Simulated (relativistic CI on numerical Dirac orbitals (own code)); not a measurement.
**Pb⁶⁴⁺: one ion under different settings**

Aim: see what numerical and physical settings do to the SCF, the total energy and the lowest levels of Pb⁶⁴⁺.

Method: Dirac-Coulomb-Breit CI, KLI orbitals optimised for each configuration, model QED (radiative potential, 1s self-energy scaled to tabulated hydrogen-like ionisation energies), numerical settings as typed. Code: relativistic CI on numerical Dirac orbitals (own code) version 3.

### Step 1. What is computed

```
ion            : Pb⁶⁴⁺ (Pb LXV)
nuclear charge : 82
electrons      : 18
isotope        : A = 208
```

### Step 2. The usual input

The run's settings:

```ini
atom Pb  Z=82  charge=64  electrons=18
nucleus A=208  rms_radius_fm=5.5012
hamiltonian dirac-coulomb  breit=on  qed=on  c_scale=1
orbitals kli  potential=per-configuration
slater_scale 1
correlation none
mixing on
grid step=0.0125 r_max=2.1
scf mixing=0.4 start=green max_iterations=150 tolerance=2e-08 node_fill=0.05
configurations
  [Ne] 3s2 3p6
end
```

The run is started by

```sh
$ python run_levels.py task.json out
```

The settings of every run stand in task.json; they run in order.

The program writes no log. Results of the run, from its result record (rounded, main fields):

```text
{
  "status": "converged",
  "levels [i, E_cm, J2, conf, term, w_term, w_jj]": [
    [0, 0, 0, "3p6", "1S", 1, 1]
  ],
  "total_energy [Ha]": -16317.429836,
  "n_levels_all": 1,
  "overlap": 3.1192e-12,
  "scf_iterations": [8],
  "orbital_energies [Ha]": {"1s": -3419.81, "2s": -763.009, "2p1/2": -742.233, "2p3/2": -660.526, "3s": -300.153, "3p1/2": -292.11, "3p3/2": -270.859},
  "configurations [conf, odd, states, E_av_Ha, breit_Ha, qed_Ha]": [
    ["3p6", 0, 1, -16355.74182, 21.37, 16.95]
  ],
  "scf_steps of the first configuration [iteration, E_Ha, residual, outer_eigenvalue_Ha]": [
    [1, -16295.15985, 5.76, -341.7],
    [2, -16334.88463, 3.4, -311.1],
    [3, -16355.73364, 0.0674, -271],
    [4, -16355.73923, 0.0249, -271.1],
    [5, -16355.74183, 0.000236, -270.9],
    [6, -16355.74182, 2.77e-05, -270.9],
    [7, -16355.74182, 2.09e-06, -270.9],
    [8, -16355.74182, 1.98e-08, -270.9]
  ]
}
```

Wall time 0.023 s (1 thread, shared host).

### Step 3. Start potential bare, Slater scale 0.6

The run's settings:

```ini
atom Pb  Z=82  charge=64  electrons=18
nucleus A=208  rms_radius_fm=5.5012
hamiltonian dirac-coulomb  breit=on  qed=on  c_scale=1
orbitals kli  potential=per-configuration
slater_scale 0.6
correlation none
mixing on
grid step=0.0125 r_max=2.1
scf mixing=0.4 start=bare max_iterations=150 tolerance=2e-08 node_fill=0.05
configurations
  [Ne] 3s2 3p6
end
```

From the record:

```text
{
  "status": "converged",
  "levels [i, E_cm, J2, conf, term, w_term]": [
    [0, 0, 0, "3p6", "1S", 1]
  ],
  "total_energy [Ha]": -16317.429836,
  "n_levels_all": 1,
  "overlap": 3.11734e-12,
  "scf_iterations": [9],
  "orbital_energies [Ha]": {"1s": -3419.81, "2s": -763.009, "2p1/2": -742.233, "2p3/2": -660.526, "3s": -300.153, "3p1/2": -292.11, "3p3/2": -270.859},
  "configurations [conf, odd, states, E_av_Ha, breit_Ha, qed_Ha]": [
    ["3p6", 0, 1, -16355.74182, 21.37, 16.95]
  ],
  "scf_steps of the first configuration [iteration, E_Ha, residual, outer_eigenvalue_Ha]": [
    [1, -16285.99019, 7.19, -385.3],
    [2, -16331.44575, 4.33, -336.9],
    [3, -16355.67964, 0.172, -270.1],
    [4, -16355.7356, 0.041, -271.2],
    [5, -16355.74182, 0.000197, -270.9],
    [6, -16355.74182, 2.49e-05, -270.9],
    [7, -16355.74182, 2.9e-06, -270.9],
    [8, -16355.74182, 2.45e-08, -270.9],
    [9, -16355.74182, 6.43e-09, -270.9]
  ]
}
```

It took 0.024 s on 1 thread, shared host.

### Step 4. Node fill 0

The run's settings:

```ini
atom Pb  Z=82  charge=64  electrons=18
nucleus A=208  rms_radius_fm=5.5012
hamiltonian dirac-coulomb  breit=on  qed=on  c_scale=1
orbitals kli  potential=per-configuration
slater_scale 1
correlation none
mixing on
grid step=0.0125 r_max=2.1
scf mixing=0.4 start=green max_iterations=150 tolerance=2e-08 node_fill=0
configurations
  [Ne] 3s2 3p6
end
```

From the record:

```text
{
  "status": "converged",
  "levels [i, E_cm, J2, conf, term, w_term]": [
    [0, 0, 0, "3p6", "1S", 1]
  ],
  "total_energy [Ha]": -16317.420332,
  "n_levels_all": 1,
  "overlap": 3.16311e-12,
  "scf_iterations": [8],
  "orbital_energies [Ha]": {"1s": -3420.45, "2s": -763.319, "2p1/2": -742.584, "2p3/2": -660.839, "3s": -300.225, "3p1/2": -292.2, "3p3/2": -270.932},
  "configurations [conf, odd, states, E_av_Ha, breit_Ha, qed_Ha]": [
    ["3p6", 0, 1, -16355.74035, 21.37, 16.95]
  ],
  "scf_steps of the first configuration [iteration, E_Ha, residual, outer_eigenvalue_Ha]": [
    [1, -16295.15985, 5.75, -341.7],
    [2, -16334.82114, 3.39, -311.1],
    [3, -16355.73656, 0.0671, -271],
    [4, -16355.7366, 0.0248, -271.2],
    [5, -16355.74036, 0.00023, -270.9],
    [6, -16355.74034, 2.68e-05, -270.9],
    [7, -16355.74034, 1.99e-06, -270.9],
    [8, -16355.74035, 1.89e-08, -270.9]
  ]
}
```

Run time: 0.024 s. Hardware: 1 thread, shared host.

### Step 5. Potential mixing 0.9

The settings differ from step 4 so:

```diff
@@ -8,3 +8,3 @@
 grid step=0.0125 r_max=2.1
-scf mixing=0.4 start=green max_iterations=150 tolerance=2e-08 node_fill=0
+scf mixing=0.9 start=green max_iterations=150 tolerance=2e-08 node_fill=0.05
 configurations
```

From the record:

```text
{
  "status": "converged",
  "levels [i, E_cm, J2, conf, term, w_term]": [
    [0, 0, 0, "3p6", "1S", 1]
  ],
  "total_energy [Ha]": -16317.429836,
  "n_levels_all": 1,
  "overlap": 3.11953e-12,
  "scf_iterations": [7],
  "orbital_energies [Ha]": {"1s": -3419.81, "2s": -763.009, "2p1/2": -742.233, "2p3/2": -660.526, "3s": -300.153, "3p1/2": -292.11, "3p3/2": -270.859},
  "configurations [conf, odd, states, E_av_Ha, breit_Ha, qed_Ha]": [
    ["3p6", 0, 1, -16355.74182, 21.37, 16.95]
  ],
  "scf_steps of the first configuration [iteration, E_Ha, residual, outer_eigenvalue_Ha]": [
    [1, -16295.15985, 5.76, -341.7],
    [2, -16355.62404, 0.273, -275.1],
    [3, -16355.74227, 0.00533, -270.9],
    [4, -16355.74181, 0.000138, -270.9],
    [5, -16355.74182, 5.62e-06, -270.9],
    [6, -16355.74182, 9.86e-08, -270.9],
    [7, -16355.74182, 2.21e-10, -270.9]
  ]
}
```

It took 0.021 s on 1 thread, shared host.

### Step 6. Start potential previous, grid step 0.008

The settings differ from step 5 so:

```diff
@@ -7,4 +7,4 @@
 mixing on
-grid step=0.0125 r_max=2.1
-scf mixing=0.9 start=green max_iterations=150 tolerance=2e-08 node_fill=0.05
+grid step=0.008 r_max=2.1
+scf mixing=0.4 start=previous max_iterations=150 tolerance=2e-08 node_fill=0.05
 configurations
```

From the record:

```text
{
  "status": "converged",
  "levels [i, E_cm, J2, conf, term, w_term]": [
    [0, 0, 0, "3p6", "1S", 1]
  ],
  "total_energy [Ha]": -16317.429941,
  "n_levels_all": 1,
  "overlap": 1.82982e-12,
  "scf_iterations": [8],
  "orbital_energies [Ha]": {"1s": -3419.81, "2s": -763.009, "2p1/2": -742.233, "2p3/2": -660.526, "3s": -300.153, "3p1/2": -292.11, "3p3/2": -270.859},
  "configurations [conf, odd, states, E_av_Ha, breit_Ha, qed_Ha]": [
    ["3p6", 0, 1, -16355.74194, 21.37, 16.95]
  ],
  "scf_steps of the first configuration [iteration, E_Ha, residual, outer_eigenvalue_Ha]": [
    [1, -16300.39723, 4.53, -248.1],
    [2, -16338.54722, 2.59, -257.9],
    [3, -16355.73409, 0.0425, -271],
    [4, -16355.74038, 0.0135, -271],
    [5, -16355.74195, 0.000428, -270.9],
    [6, -16355.74194, 2.87e-05, -270.9],
    [7, -16355.74194, 9.59e-07, -270.9],
    [8, -16355.74194, 8.5e-09, -270.9]
  ]
}
```

It took 0.034 s on 1 thread, shared host.

### Step 7. Nuclear radius 5501.2

The run's settings:

```ini
atom Pb  Z=82  charge=64  electrons=18
nucleus A=208  rms_radius_fm=5501.2000
hamiltonian dirac-coulomb  breit=on  qed=on  c_scale=1
orbitals kli  potential=per-configuration
slater_scale 1
correlation none
mixing on
grid step=0.0125 r_max=2.1
scf mixing=0.4 start=green max_iterations=66 tolerance=2e-08 node_fill=0.05
configurations
  [Ne] 3s2 3p6
end
```

From the record:

```text
{
  "status": "converged",
  "levels [i, E_cm, J2, conf, term, w_term]": [
    [0, 0, 0, "3p6", "1S", 1]
  ],
  "total_energy [Ha]": -6004.3753327,
  "n_levels_all": 1,
  "overlap": 1.57364e-07,
  "scf_iterations": [9],
  "orbital_energies [Ha]": {"1s": -535.192, "2s": -262.597, "2p1/2": -375.83, "2p3/2": -374.827, "3s": -146.26, "3p1/2": -185.451, "3p3/2": -185.135},
  "configurations [conf, odd, states, E_av_Ha, breit_Ha, qed_Ha]": [
    ["3p6", 0, 1, -6005.874498, 1.157, 0.3426]
  ],
  "scf_steps of the first configuration [iteration, E_Ha, residual, outer_eigenvalue_Ha]": [
    [1, -5989.137916, 2.61, -214.8],
    [2, -6000.229733, 1.52, -202.1],
    [3, -6005.872389, 0.0298, -185.2],
    [4, -6005.874032, 0.00924, -185.2],
    [5, -6005.874499, 0.000362, -185.1],
    [6, -6005.874497, 4.51e-05, -185.1],
    [7, -6005.874498, 1.09e-06, -185.1],
    [8, -6005.874498, 7.96e-08, -185.1],
    [9, -6005.874498, 1.12e-09, -185.1]
  ]
}
```

Wall time 0.023 s (1 thread, shared host).

A bad setting: its result is shown only for the comparison.

### Step 8. The runs side by side

| setting | total energy less usual (Ha) | largest shift of a level among the lowest eight of both runs, same label and place (cm⁻¹) | SCF iterations | time | lowest level | kind of change |
| --- | --- | --- | --- | --- | --- | --- |
| usual | 0 | 0 | 8 | 0.023 s | 3p6 1S0 | - |
| start potential bare, Slater scale 0.6 | 0 | - | 9 | 0.024 s | 3p6 1S0 | model term |
| node fill 0 | 0.0095 | - | 8 | 0.024 s | 3p6 1S0 | numerical |
| potential mixing 0.9 | 0 | - | 7 | 0.021 s | 3p6 1S0 | numerical |
| start potential previous, grid step 0.008 | -0.000105 | - | 8 | 0.034 s | 3p6 1S0 | numerical |
| nuclear radius 5501.2 | 1.03e+04 | - | 9 | 0.023 s | 3p6 1S0 | unsound |

### Step 9. Outcome

| quantity | value |
| --- | --- |
| lowest level, usual settings | 3p6 1S0 |
| total energy | -16317.4298 Ha |

What this shows: No visible change in the result comes from «start potential bare, Slater scale 0.6» or «potential mixing 0.9». Only the listed configurations are in the model.
